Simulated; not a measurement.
GdO:

```xyz
2
Lattice="2.8018 0.0000 0.0000 0.0000 2.8018 0.0000 0.0000 0.0000 2.8018" Properties=species:S:1:pos:R:3 pbc="T T T"
Gd    0.0000    0.0000    0.0000
O     1.4009    1.4009    1.4009
```

The cell comes from a database or a generator and needn't be the stable form of this composition.

Base run:

```yaml
Program: an electronic-structure code
Functional: r2SCAN
Potentials_or_basis: built-in PAW
Cutoff: "500 eV (not typed: the program's choice for these potentials)"
k_mesh: 9 × 9 × 9
Occupations: fermi-dirac, width 0.05 eV
Spin: collinear spin, ferromagnetic start
Starting_moments: "[7.0, 0.0] μB"
Hubbard_terms: Gd f U = 8 eV
```

Its results: band gap on the k mesh none (metal or under the smearing width); pressure 54.5 GPa; net moment 7.60 μB per cell; site moments Gd +7.19; O -0.02 μB.

After a change of settings the same cell gave: band gap on the k mesh none (metal or under the smearing width); pressure 53.2 GPa; net moment 7.60 μB per cell; site moments Gd +7.18; O -0.01 μB. Which change was it?
A. hubbard terms from Gd f U = 8 eV to none; hubbard projectors from ortho-atomic (the default) to none
B. hubbard terms from Gd f U = 8 eV to Gd f U = 3 eV
C. hubbard terms from Gd f U = 8 eV to Gd f U = 5 eV

C.

Caveats: the magnetic or orbital state may not be the lowest; the pressure on the cell as given is tens of GPa; spin-orbit coupling is left out, which moves the levels of the heavy elements; a cell with one magnetic atom can't hold antiferromagnetic order, which such compounds often take; the PAW data sets come from PBE, with cores solved anew for the run's functional, which leaves a small shift of forces and pressure; the density of states is complete only up to the lowest level of the last band computed.

Timing: 8 timed runs behind this (inputs of 2 atoms) needed 7.9 to 8.5 s of wall time each (median 8 s), on 2 threads of Arm Neoverse V2. Launch command: `dft run input.yaml --threads 2 --pin off --max-ram 5632MiB --backend cpu --events-out ev --progress --plain --runs-dir out`. The hosts were shared, so the times are rough. The program was a development build.
